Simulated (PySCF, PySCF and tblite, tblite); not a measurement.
# C7H8O: conformers and averaged spectra, part 2 of 3

PySCF and tblite. Atoms count from 0. Earlier steps stand in the parts before.

## Step 7: Single-point energy, conformer 2: PBE0/def2-SVP in acetonitrile

Job settings and geometry (Å):

```
{"job": {"xc": "PBE0", "basis": "def2-SVP", "solvent": "acetonitrile", "kind": "sp"}, "charge": 0, "multiplicity": 1}
O     -2.808033    -1.165151     0.178258
C     -1.758182    -0.630136     0.395867
C     -0.906539     0.074050    -0.635443
C      0.115513    -0.974044    -1.004222
C      1.271727    -1.058143    -0.349054
C      1.620880    -0.094556     0.679147
C      0.916649     1.025738     0.821833
C     -0.248014     1.336855    -0.070782
H     -1.291886    -0.657727     1.399075
H     -1.529826     0.314183    -1.500583
H     -0.169419    -1.688429    -1.760610
H      1.989653    -1.829900    -0.583658
H      2.478823    -0.303816     1.299811
H      1.190808     1.776614     1.547840
H      0.112994     1.958723    -0.898955
H     -0.992747     1.924682     0.470066
```

Standard output:

```text
coarse grid: 13648 points
cycle   1  E = -345.9109646984  dE =  1.262e+00  |g| = 7.381e-01  |ddm| = 4.445e+00
cycle   2  E = -345.6689505843  dE =  2.420e-01  |g| = 1.344e+00  |ddm| = 2.318e+00
cycle   3  E = -346.0211635585  dE = -3.522e-01  |g| = 1.263e-01  |ddm| = 1.683e+00
cycle   4  E = -346.0248519668  dE = -3.688e-03  |g| = 4.595e-02  |ddm| = 1.914e-01
cycle   5  E = -346.0253530484  dE = -5.011e-04  |g| = 1.084e-02  |ddm| = 6.338e-02
cycle   6  E = -346.0253767067  dE = -2.366e-05  |g| = 4.582e-03  |ddm| = 1.339e-02
cycle   7  E = -346.0253818362  dE = -5.129e-06  |g| = 1.147e-03  |ddm| = 5.195e-03
final grid: 132640 points
cycle   8  E = -346.0840033328  dE = -2.278e-05  |g| = 1.135e-02  |ddm| = 4.505e-02
cycle   9  E = -346.0839529969  dE =  5.034e-05  |g| = 1.970e-02  |ddm| = 3.183e-02
cycle  10  E = -346.0840314444  dE = -7.845e-05  |g| = 1.955e-03  |ddm| = 2.051e-02
cycle  11  E = -346.0840323396  dE = -8.953e-07  |g| = 2.522e-04  |ddm| = 2.016e-03
cycle  12  E = -346.0840323520  dE = -1.234e-08  |g| = 1.110e-04  |ddm| = 4.249e-04
cycle  13  E = -346.0840323549  dE = -2.920e-09  |g| = 3.250e-05  |ddm| = 1.412e-04
cycle  14  E = -346.0840323552  dE = -2.674e-10  |g| = 6.944e-06  |ddm| = 4.173e-05
converged SCF energy = -346.0840323552
```

It took 13 s on 1 thread of Intel Xeon Platinum 8488C, shared host; peak memory 0.62 GiB.

In short: HOMO -6.20 eV, LUMO -1.25 eV; dipole 3.45 D.

## Step 8: Shieldings, conformer 3: wB97X-D/pcSseg-1 in acetonitrile

Job settings and geometry (Å):

```
{"job": {"xc": "wB97X-D", "basis": "pcSseg-1", "solvent": "acetonitrile", "kind": "nmr", "pop": false}, "charge": 0, "multiplicity": 1}
O     -2.816707     1.313560    -0.023356
C     -2.260177     0.261871     0.111410
C     -0.800385     0.063453     0.426009
C      0.015292     1.308675     0.215552
C      1.325294     1.230831    -0.002542
C      1.985309    -0.060244    -0.078564
C      1.272680    -1.174761    -0.226005
C     -0.222836    -1.124604    -0.354497
H     -2.815897    -0.694546     0.021346
H     -0.772935    -0.179491     1.502424
H     -0.510771     2.247670     0.290876
H      1.927908     2.118167    -0.123582
H      3.063219    -0.084849    -0.026767
H      1.743062    -2.141844    -0.320888
H     -0.668476    -2.057233    -0.004791
H     -0.472177    -1.017708    -1.418036
```

Standard output:

```text
coarse grid: 13648 points
cycle   1  E = -346.3915279338  dE =  1.658e+00  |g| = 7.929e-01  |ddm| = 3.710e+00
cycle   2  E = -346.2928922594  dE =  9.864e-02  |g| = 1.142e+00  |ddm| = 1.543e+00
cycle   3  E = -346.5199924361  dE = -2.271e-01  |g| = 4.960e-02  |ddm| = 9.439e-01
cycle   4  E = -346.5206585724  dE = -6.661e-04  |g| = 2.996e-02  |ddm| = 7.528e-02
cycle   5  E = -346.5208873249  dE = -2.288e-04  |g| = 5.979e-03  |ddm| = 3.661e-02
cycle   6  E = -346.5209001183  dE = -1.279e-05  |g| = 1.922e-03  |ddm| = 1.067e-02
cycle   7  E = -346.5209016299  dE = -1.512e-06  |g| = 8.728e-04  |ddm| = 4.466e-03
final grid: 132640 points
cycle   8  E = -346.5843559455  dE = -1.870e-04  |g| = 3.786e-03  |ddm| = 5.135e-02
cycle   9  E = -346.5843591469  dE = -3.201e-06  |g| = 2.542e-03  |ddm| = 9.707e-03
cycle  10  E = -346.5843604216  dE = -1.275e-06  |g| = 8.640e-04  |ddm| = 2.147e-03
cycle  11  E = -346.5843605558  dE = -1.343e-07  |g| = 4.282e-04  |ddm| = 1.535e-03
cycle  12  E = -346.5843605943  dE = -3.845e-08  |g| = 6.440e-05  |ddm| = 3.447e-04
cycle  13  E = -346.5843605961  dE = -1.810e-09  |g| = 2.801e-05  |ddm| = 1.864e-04
cycle  14  E = -346.5843605965  dE = -3.685e-10  |g| = 1.048e-05  |ddm| = 5.681e-05
converged SCF energy = -346.5843605965

GIAO shielding tensors (ppm)
atom      isotropic    diamagn.    paramagn.     s11        s22        s33       span
  0 O     -291.300     401.182    -692.482   -869.460   -395.855    391.416   1260.876
  1 C      -26.914     247.256    -274.170   -115.358    -55.892     90.507    205.865
  2 C      137.836     250.416    -112.580    108.140    146.928    158.439     50.299
  3 C       56.584     256.292    -199.708    -50.070     54.366    165.456    215.526
  4 C       54.161     253.277    -199.116    -62.860     60.410    164.932    227.792
  5 C       53.874     253.907    -200.034    -66.576     63.309    164.888    231.463
  6 C       50.761     254.669    -203.907    -58.674     50.581    160.377    219.051
  7 C      160.993     248.246     -87.253    151.390    161.023    170.565     19.175
  8 H       21.882      27.255      -5.374     19.340     20.183     26.122      6.783
  9 H       28.500      30.553      -2.053     24.454     27.847     33.200      8.746
 10 H       25.317      32.518      -7.201     22.935     24.988     28.028      5.093
 11 H       25.381      30.641      -5.260     23.649     24.373     28.120      4.471
 12 H       25.427      30.060      -4.633     24.014     24.188     28.080      4.066
 13 H       25.428      30.244      -4.816     23.514     25.624     27.146      3.632
 14 H       29.020      30.604      -1.583     25.400     27.055     34.607      9.207
 15 H       29.564      30.534      -0.970     25.847     27.582     35.262      9.415
```

Run time: 33 s. Hardware: 1 thread of Intel Xeon Platinum 8488C, shared host; peak memory 0.92 GiB.

Key values: HOMO -8.22 eV, LUMO 0.86 eV; dipole 3.67 D.

## Step 9: Single-point energy, conformer 3: PBE0/def2-SVP in acetonitrile

Changed since step 8:

```diff
@@ -1,2 +1,2 @@
-{"job": {"xc": "wB97X-D", "basis": "pcSseg-1", "solvent": "acetonitrile", "kind": "nmr", "pop": false}, "charge": 0, "multiplicity": 1}
+{"job": {"xc": "PBE0", "basis": "def2-SVP", "solvent": "acetonitrile", "kind": "sp"}, "charge": 0, "multiplicity": 1}
 O     -2.816707     1.313560    -0.023356
```

Standard output:

```text
coarse grid: 13648 points
cycle   1  E = -345.9120926589  dE =  1.262e+00  |g| = 7.364e-01  |ddm| = 4.481e+00
cycle   2  E = -345.6645689123  dE =  2.475e-01  |g| = 1.351e+00  |ddm| = 2.917e+00
cycle   3  E = -346.0236799378  dE = -3.591e-01  |g| = 1.170e-01  |ddm| = 2.142e+00
cycle   4  E = -346.0268143334  dE = -3.134e-03  |g| = 4.439e-02  |ddm| = 1.816e-01
cycle   5  E = -346.0272857461  dE = -4.714e-04  |g| = 1.007e-02  |ddm| = 5.963e-02
cycle   6  E = -346.0273067036  dE = -2.096e-05  |g| = 3.969e-03  |ddm| = 1.252e-02
cycle   7  E = -346.0273104315  dE = -3.728e-06  |g| = 1.184e-03  |ddm| = 4.814e-03
final grid: 132640 points
cycle   8  E = -346.0863252180  dE = -2.463e-05  |g| = 1.089e-02  |ddm| = 4.192e-02
cycle   9  E = -346.0862829563  dE =  4.226e-05  |g| = 1.838e-02  |ddm| = 3.368e-02
cycle  10  E = -346.0863513050  dE = -6.835e-05  |g| = 2.002e-03  |ddm| = 2.228e-02
cycle  11  E = -346.0863522324  dE = -9.275e-07  |g| = 2.380e-04  |ddm| = 2.348e-03
cycle  12  E = -346.0863522431  dE = -1.067e-08  |g| = 1.117e-04  |ddm| = 3.554e-04
cycle  13  E = -346.0863522461  dE = -2.964e-09  |g| = 3.481e-05  |ddm| = 1.459e-04
cycle  14  E = -346.0863522464  dE = -3.013e-10  |g| = 8.536e-06  |ddm| = 4.740e-05
converged SCF energy = -346.0863522464
```

It took 12 s on 1 thread of Intel Xeon Platinum 8488C, shared host; peak memory 0.63 GiB.

In short: HOMO -6.33 eV, LUMO -0.80 eV; dipole 3.36 D.

## Step 10: Couplings, conformer 1: B3LYP/6-31G*+pcJ-1

Job settings and geometry (Å):

```
{"job": {"xc": "B3LYP", "basis": {"default": "6-31G*", "H": "pcJ-1"}, "nuclei": ["H", "F", "P", "Si", "B"], "kind": "j"}, "charge": 0, "multiplicity": 1}
O     -1.422437    -0.678411     2.074722
C     -1.515153    -0.889102     0.899919
C     -1.048515     0.040681    -0.201589
C     -0.214790    -0.780737    -1.149156
C      1.113540    -0.791659    -1.063416
C      1.806634     0.033049    -0.094435
C      1.157494     0.978643     0.581064
C     -0.299505     1.249543     0.368445
H     -1.963312    -1.827453     0.517118
H     -1.958806     0.371003    -0.717133
H     -0.745270    -1.403866    -1.853844
H      1.706823    -1.408386    -1.722304
H      2.863552    -0.133956     0.047659
H      1.670188     1.619256     1.283117
H     -0.398095     2.109408    -0.303317
H     -0.759946     1.520932     1.321741
```

Standard output:

```text
coarse grid: 13648 points
cycle   1  E = -346.6451659483  dE =  1.312e+00  |g| = 8.486e-01  |ddm| = 3.776e+00
cycle   2  E = -346.1231594449  dE =  5.220e-01  |g| = 1.804e+00  |ddm| = 2.524e+00
cycle   3  E = -346.7919744494  dE = -6.688e-01  |g| = 2.136e-01  |ddm| = 1.960e+00
cycle   4  E = -346.8021255547  dE = -1.015e-02  |g| = 8.756e-02  |ddm| = 2.987e-01
cycle   5  E = -346.8038358147  dE = -1.710e-03  |g| = 2.810e-02  |ddm| = 1.025e-01
cycle   6  E = -346.8040110896  dE = -1.753e-04  |g| = 1.023e-02  |ddm| = 3.146e-02
cycle   7  E = -346.8040388580  dE = -2.777e-05  |g| = 1.905e-03  |ddm| = 1.170e-02
cycle   8  E = -346.8040395911  dE = -7.332e-07  |g| = 6.332e-04  |ddm| = 2.337e-03
final grid: 132640 points
cycle   9  E = -346.7391192689  dE = -3.503e-05  |g| = 6.382e-03  |ddm| = 2.650e-02
cycle  10  E = -346.7391104292  dE =  8.840e-06  |g| = 8.998e-03  |ddm| = 1.492e-02
cycle  11  E = -346.7391291727  dE = -1.874e-05  |g| = 2.329e-03  |ddm| = 9.467e-03
cycle  12  E = -346.7391302537  dE = -1.081e-06  |g| = 2.601e-04  |ddm| = 2.075e-03
cycle  13  E = -346.7391302664  dE = -1.265e-08  |g| = 1.054e-04  |ddm| = 3.380e-04
cycle  14  E = -346.7391302688  dE = -2.367e-09  |g| = 4.544e-05  |ddm| = 1.288e-04
cycle  15  E = -346.7391302693  dE = -5.045e-10  |g| = 1.234e-05  |ddm| = 4.771e-05
converged SCF energy = -346.7391302693

Indirect spin-spin couplings (Hz)
  i      j    bonds     total        FC       PSO       DSO        SD
  8 H    9 H    3      0.385     0.318     0.350    -0.283         -
  8 H   10 H    4      0.333    -0.066    -0.615     1.014         -
  8 H   11 H    5     -0.179     0.033     0.487    -0.700         -
  8 H   12 H    6     -0.410    -0.062     0.693    -1.041         -
  8 H   14 H    4      0.541     1.011     1.243    -1.713         -
  8 H   15 H    4     -0.603     0.017     1.067    -1.686         -
  9 H   10 H    3      8.275     8.050     0.062     0.163         -
  9 H   11 H    4     -2.880    -2.320     1.121    -1.682         -
  9 H   13 H    4     -0.655    -0.141     1.238    -1.752         -
  9 H   14 H    3     14.089    13.841    -0.263     0.510         -
  9 H   15 H    3      1.395     1.536     0.535    -0.676         -
 10 H   11 H    3     10.945    11.348     0.092    -0.495         -
 10 H   13 H    5      0.932     1.556     1.197    -1.821         -
 10 H   14 H    4     -2.891    -2.514     0.824    -1.200         -
 11 H   12 H    3      6.761     6.734     0.278    -0.252         -
 11 H   13 H    4     -0.196     0.452     1.181    -1.829         -
 11 H   14 H    5      1.071     1.542     0.835    -1.306         -
 11 H   15 H    5     -0.200     0.406     1.154    -1.760         -
 12 H   13 H    3     11.045    11.459     0.118    -0.531         -
 12 H   14 H    4     -4.878    -4.306     1.019    -1.592         -
 12 H   15 H    4     -2.276    -1.706     1.089    -1.659         -
 13 H   14 H    3      3.597     3.843     0.738    -0.983         -
 13 H   15 H    3      7.605     7.444     0.053     0.108         -
 14 H   15 H    2    -20.299   -20.131     1.705    -1.873         -
```

Run time: 32 s. Hardware: 1 thread of Intel Xeon Platinum 8488C, shared host; peak memory 0.98 GiB.

This run: HOMO -5.89 eV, LUMO -1.01 eV; dipole 2.27 D.

## Step 11: Couplings, conformer 2: B3LYP/6-31G*+pcJ-1

Job settings and geometry (Å):

```
{"job": {"xc": "B3LYP", "basis": {"default": "6-31G*", "H": "pcJ-1"}, "nuclei": ["H", "F", "P", "Si", "B"], "kind": "j"}, "charge": 0, "multiplicity": 1}
O     -2.808033    -1.165151     0.178258
C     -1.758182    -0.630136     0.395867
C     -0.906539     0.074050    -0.635443
C      0.115513    -0.974044    -1.004222
C      1.271727    -1.058143    -0.349054
C      1.620880    -0.094556     0.679147
C      0.916649     1.025738     0.821833
C     -0.248014     1.336855    -0.070782
H     -1.291886    -0.657727     1.399075
H     -1.529826     0.314183    -1.500583
H     -0.169419    -1.688429    -1.760610
H      1.989653    -1.829900    -0.583658
H      2.478823    -0.303816     1.299811
H      1.190808     1.776614     1.547840
H      0.112994     1.958723    -0.898955
H     -0.992747     1.924682     0.470066
```

Standard output:

```text
coarse grid: 13648 points
cycle   1  E = -346.6462669864  dE =  1.305e+00  |g| = 8.422e-01  |ddm| = 3.764e+00
cycle   2  E = -346.1878481956  dE =  4.584e-01  |g| = 1.725e+00  |ddm| = 2.220e+00
cycle   3  E = -346.7890534731  dE = -6.012e-01  |g| = 2.164e-01  |ddm| = 1.693e+00
cycle   4  E = -346.7999529666  dE = -1.090e-02  |g| = 7.176e-02  |ddm| = 2.825e-01
cycle   5  E = -346.8011422644  dE = -1.189e-03  |g| = 1.529e-02  |ddm| = 8.110e-02
cycle   6  E = -346.8011865989  dE = -4.433e-05  |g| = 6.763e-03  |ddm| = 1.770e-02
cycle   7  E = -346.8011971746  dE = -1.058e-05  |g| = 2.289e-03  |ddm| = 7.417e-03
cycle   8  E = -346.8011984200  dE = -1.245e-06  |g| = 6.180e-04  |ddm| = 2.639e-03
final grid: 132640 points
cycle   9  E = -346.7369060647  dE = -3.709e-05  |g| = 6.740e-03  |ddm| = 2.959e-02
cycle  10  E = -346.7368932866  dE =  1.278e-05  |g| = 1.022e-02  |ddm| = 1.533e-02
cycle  11  E = -346.7369167600  dE = -2.347e-05  |g| = 2.562e-03  |ddm| = 1.010e-02
cycle  12  E = -346.7369180613  dE = -1.301e-06  |g| = 2.644e-04  |ddm| = 2.051e-03
cycle  13  E = -346.7369180749  dE = -1.358e-08  |g| = 8.623e-05  |ddm| = 3.344e-04
cycle  14  E = -346.7369180764  dE = -1.541e-09  |g| = 3.401e-05  |ddm| = 9.920e-05
cycle  15  E = -346.7369180767  dE = -2.512e-10  |g| = 1.450e-05  |ddm| = 4.228e-05
converged SCF energy = -346.7369180767

Indirect spin-spin couplings (Hz)
  i      j    bonds     total        FC       PSO       DSO        SD
  8 H    9 H    3      4.691     5.555     1.718    -2.583         -
  8 H   10 H    4     -0.419    -0.026     0.882    -1.275         -
  8 H   11 H    5     -0.374    -0.113     0.494    -0.756         -
  8 H   14 H    4     -0.515    -0.094     1.174    -1.595         -
  8 H   15 H    4      0.394     0.124    -0.440     0.710         -
  9 H   10 H    3      8.176     7.943    -0.004     0.237         -
  9 H   11 H    4     -1.747    -1.181     1.134    -1.700         -
  9 H   12 H    5     -0.206     0.403     1.170    -1.778         -
  9 H   13 H    4      0.156     0.663     1.236    -1.743         -
  9 H   14 H    3     10.395    10.186    -0.163     0.371         -
  9 H   15 H    3      1.099     1.201     0.450    -0.552         -
 10 H   11 H    3     10.817    11.215     0.102    -0.501         -
 10 H   13 H    5      0.905     1.523     1.206    -1.824         -
 10 H   14 H    4     -2.904    -2.557     0.759    -1.106         -
 11 H   12 H    3      6.682     6.653     0.288    -0.258         -
 11 H   13 H    4     -0.255     0.392     1.188    -1.834         -
 11 H   14 H    5      1.076     1.527     0.797    -1.248         -
 11 H   15 H    5     -0.199     0.410     1.188    -1.797         -
 12 H   13 H    3     11.128    11.551     0.140    -0.563         -
 12 H   14 H    4     -5.261    -4.691     1.025    -1.595         -
 12 H   15 H    4     -1.958    -1.376     1.138    -1.720         -
 13 H   14 H    3      3.686     3.970     0.821    -1.104         -
 13 H   15 H    3      7.557     7.432     0.127    -0.001         -
 14 H   15 H    2    -20.026   -19.826     1.751    -1.950         -
```

Run time: 31 s. Hardware: 1 thread of Intel Xeon Platinum 8488C, shared host; peak memory 1 GiB.

This run: HOMO -5.87 eV, LUMO -1.30 eV; dipole 2.84 D.

## Step 12: Couplings, conformer 3: B3LYP/6-31G*+pcJ-1

Job settings and geometry (Å):

```
{"job": {"xc": "B3LYP", "basis": {"default": "6-31G*", "H": "pcJ-1"}, "nuclei": ["H", "F", "P", "Si", "B"], "kind": "j"}, "charge": 0, "multiplicity": 1}
O     -2.816707     1.313560    -0.023356
C     -2.260177     0.261871     0.111410
C     -0.800385     0.063453     0.426009
C      0.015292     1.308675     0.215552
C      1.325294     1.230831    -0.002542
C      1.985309    -0.060244    -0.078564
C      1.272680    -1.174761    -0.226005
C     -0.222836    -1.124604    -0.354497
H     -2.815897    -0.694546     0.021346
H     -0.772935    -0.179491     1.502424
H     -0.510771     2.247670     0.290876
H      1.927908     2.118167    -0.123582
H      3.063219    -0.084849    -0.026767
H      1.743062    -2.141844    -0.320888
H     -0.668476    -2.057233    -0.004791
H     -0.472177    -1.017708    -1.418036
```

Standard output:

```text
coarse grid: 13648 points
cycle   1  E = -346.6430928014  dE =  1.309e+00  |g| = 8.500e-01  |ddm| = 3.783e+00
cycle   2  E = -346.1316724413  dE =  5.114e-01  |g| = 1.794e+00  |ddm| = 2.590e+00
cycle   3  E = -346.7919907374  dE = -6.603e-01  |g| = 2.007e-01  |ddm| = 2.002e+00
cycle   4  E = -346.8010765635  dE = -9.086e-03  |g| = 7.755e-02  |ddm| = 2.763e-01
cycle   5  E = -346.8024598375  dE = -1.383e-03  |g| = 1.694e-02  |ddm| = 8.745e-02
cycle   6  E = -346.8025153325  dE = -5.550e-05  |g| = 7.364e-03  |ddm| = 1.905e-02
cycle   7  E = -346.8025282395  dE = -1.291e-05  |g| = 2.414e-03  |ddm| = 8.126e-03
cycle   8  E = -346.8025295765  dE = -1.337e-06  |g| = 6.350e-04  |ddm| = 2.656e-03
final grid: 132640 points
cycle   9  E = -346.7386376627  dE = -3.961e-05  |g| = 6.407e-03  |ddm| = 3.174e-02
cycle  10  E = -346.7386288629  dE =  8.800e-06  |g| = 9.056e-03  |ddm| = 1.456e-02
cycle  11  E = -346.7386475434  dE = -1.868e-05  |g| = 2.395e-03  |ddm| = 9.501e-03
cycle  12  E = -346.7386486851  dE = -1.142e-06  |g| = 2.893e-04  |ddm| = 2.203e-03
cycle  13  E = -346.7386487014  dE = -1.638e-08  |g| = 9.480e-05  |ddm| = 3.449e-04
cycle  14  E = -346.7386487035  dE = -2.033e-09  |g| = 2.728e-05  |ddm| = 1.001e-04
cycle  15  E = -346.7386487036  dE = -1.507e-10  |g| = 1.285e-05  |ddm| = 3.607e-05
converged SCF energy = -346.7386487036

Indirect spin-spin couplings (Hz)
  i      j    bonds     total        FC       PSO       DSO        SD
  8 H    9 H    3     -0.307    -0.264     0.478    -0.521         -
  8 H   10 H    4     -1.061    -0.456     1.142    -1.746         -
  8 H   11 H    5      0.602     1.025     0.930    -1.353         -
  8 H   12 H    6     -0.322     0.034     0.781    -1.137         -
  8 H   13 H    5     -0.242    -0.069     0.575    -0.748         -
  8 H   14 H    4      0.373    -0.145    -0.970     1.488         -
  8 H   15 H    4      0.245    -0.017    -0.330     0.592         -
  9 H   10 H    3      3.129     3.364     0.825    -1.060         -
  9 H   11 H    4     -4.570    -4.025     0.966    -1.511         -
  9 H   12 H    5      0.832     1.239     0.706    -1.112         -
  9 H   13 H    4     -2.266    -1.961     0.685    -0.990         -
  9 H   14 H    3      9.762     9.521    -0.087     0.327         -
  9 H   15 H    3     24.420    25.154     1.781    -2.515         -
 10 H   11 H    3     11.298    11.678     0.103    -0.483         -
 10 H   13 H    5      0.840     1.458     1.174    -1.791         -
 10 H   14 H    4      0.301     0.848     1.282    -1.829         -
 10 H   15 H    4     -2.746    -2.416     0.704    -1.034         -
 11 H   12 H    3      6.272     6.261     0.313    -0.302         -
 11 H   14 H    5     -0.443     0.171     1.178    -1.791         -
 11 H   15 H    5      1.013     1.446     0.731    -1.165         -
 12 H   13 H    3     10.819    11.255     0.162    -0.598         -
 12 H   14 H    4     -1.546    -0.954     1.144    -1.736         -
 12 H   15 H    4     -4.941    -4.373     0.993    -1.561         -
 13 H   14 H    3      7.733     7.609     0.118     0.005         -
 13 H   15 H    3      3.274     3.596     0.877    -1.199         -
 14 H   15 H    2    -17.423   -17.234     1.727    -1.916         -
```

It took 30 s on 1 thread of Intel Xeon Platinum 8488C, shared host; peak memory 1 GiB.

This run: HOMO -5.99 eV, LUMO -0.84 eV; dipole 2.53 D.

[end of part 2 of 3]
